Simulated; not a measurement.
One input on several machines: CCSD(T), C8H6S2, SMILES c1csc(c1)c1cccs1

All times were clocked for whole runs of the program, start-up included, one run at a time with no other job on the machine: an Arm Neoverse N1 node (56 of its 64 cores, memory capped at 64 GiB); a node with four NVIDIA GB300 Max-Q cards and 144 Grace (Neoverse V2) cores; a node with four NVIDIA GB200 cards and 144 Grace (Neoverse V2) cores; a node with eight NVIDIA H100 80GB cards and 96 AMD EPYC 7R13 cores; an Intel Xeon 6975P-C node (Granite Rapids, 96 cores, 192 hardware threads, 360 GiB). System services beside the runs took up to 4 cores. Precision is the program's default, which works at lower precision where that pays. Card memory is the largest of readings taken every 0.4 s, so short peaks can be missed, and it isn't given for runs under 3 s. The program fits or factors the two-electron integrals of a Gaussian basis by default.

Commands are shown without the flags for output files and display.

| Quantity | Value |
| --- | --- |
| atoms | 16 |
| electrons | 86 |
| basis | aug-cc-pvdz |
| basis functions | 292 |

The input file:

```yaml
crystal:
  periodic: [false, false, false]
  atoms:
    - { symbol: C, position_ang: [-2.8800, -0.5900, 0.5200] }
    - { symbol: C, position_ang: [-3.1900, 0.6900, 0.1300] }
    - { symbol: S, position_ang: [-1.8000, 1.5800, -0.3200] }
    # ... 12 more atoms, left out here ...
    - { symbol: H, position_ang: [3.9300, 1.5200, -0.9600] }
basis:
  gaussian: { orbitals: aug-cc-pvdz }
correlation: { method: ccsd_t }
```

| machine share | command | wall time | CPU time | SCF iterations | threads | host memory (GiB) | fullest card (GiB) |
| --- | --- | --- | --- | --- | --- | --- | --- |
| 1 × GB200 | dft run input.yaml --backend cuda --devices 1 | 5.2 s | 3.2 min | 26 | 144 | 1.2 | 24 |
| 1 × GB300 | dft run input.yaml --backend cuda --devices 1 | 7.1 s | 3.4 min | 26 | 144 | 1.4 | 25 |
| 1 × H100 | dft run input.yaml --backend cuda --devices 1 | 5.2 s | 62 s | 26 | 96 | 1.3 | 24 |
| 96 threads, EPYC 7R13 | dft run input.yaml --backend cpu | 45 s | 64 min | 26 | 96 | 12 |  |
| 96 threads, Xeon 6975P-C | dft run input.yaml --backend cpu | 18 s | 24 min | 26 | 96 | 13 |  |

SCF iterations count the mean-field evaluations of all starts and steps, without the stability tests. Correlated methods freeze the cores.

Among these rows the slowest (96 threads, EPYC 7R13) takes 8.6 times as long as the fastest (1 × H100).

Problem. How long does the same input take on 56 threads, Neoverse N1 (taskset -c 8-63 dft run input.yaml --backend cpu --max-ram 64GiB)?

Solution. 110 s, in 26 SCF iterations, 2.4 times the time on 96 threads, EPYC 7R13; peak host memory 12 GiB.
